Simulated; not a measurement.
# In3Sb: the cost of one run

Computed with an electronic-structure code (DFT PBE, scalar-relativistic, plane waves, PAW, unless a step's input says otherwise).

1 further run of the same task is left out (set aside as unsound or not needed).

### 1 The starting structure

The structure is cubic, space group Pm-3m (No. 221). Conventional cell: a = 4.837 Å, b = 4.837 Å, c = 4.837 Å, α = 90.00°, β = 90.00°, γ = 90.00°. In (site symmetry 4/mmm) is surrounded by 8 In at 3.42 Å and 4 Sb at 3.42 Å. Sb (site symmetry m-3m) is surrounded by 12 In at 3.42 Å.

Coordinates:

```
In Sb
1.0
     4.83696    0.00000    0.00000
     0.00000    4.83696    0.00000
     0.00000    0.00000    4.83696
In Sb
3 1
Direct
  0.50000 0.50000 0.00000
  0.50000 0.00000 0.50000
  0.00000 0.50000 0.50000
  0.00000 0.00000 0.00000
```

It goes back to an entry of the Materials Project, which need not be the stable form.

It is the result of an earlier relaxation at this level (volume 28.29 Å³/atom; gap on the mesh: none (metal)).

### 2 Plan of the line

The energy is mapped over two homogeneous strains (x along [1 0 0], y along [0 1 0], z along [0 0 1] of the conventional cell).

First coordinate, normal strain along x: 7 values from −15 to 15 %. Second coordinate, normal strain along y: 7 values from −15 to 15 %.

Nothing else is relaxed (symmetry fixes all fractional coordinates). Energies count from the relaxed crystal. Points are written as (first, second).

### 3 The run at (−5 %, 15 %)

input.yaml reads:

```yaml
crystal:
  lattice:
    - [4.5951139, 0.0, 0.0]
    - [0.0, 5.5625063, 0.0]
    - [0.0, 0.0, 4.836962]
  atoms:
    - { symbol: In, position: [0.5, 0.5, 0.0] }
    - { symbol: In, position: [0.5, 0.0, 0.5] }
    - { symbol: In, position: [0.0, 0.5, 0.5] }
    - { symbol: Sb, position: [0.0, 0.0, 0.0] }
basis:
  ecutwfc: 420
kpoints:
  mp_grid: { grid: [8, 8, 8] }
hamiltonian:
  xc: pbe
  pseudopotentials: { kind: paw, paw: { folder: soft_1 } }
scf:
  occupations: { method: gaussian, width: 0.15 }
output:
  forces: true
  stress: true
  eigenvalues: true
```

Command:

```bash
$ dft run input.yaml --threads 2 --pin off --max-ram 4096MiB --backend cpu --events-out ev --progress --plain --runs-dir out
```

Q: Estimate wall time and peak memory on 2 threads of Arm Neoverse N1, shared host.

About 26 s, with a peak of 0.61 GiB.
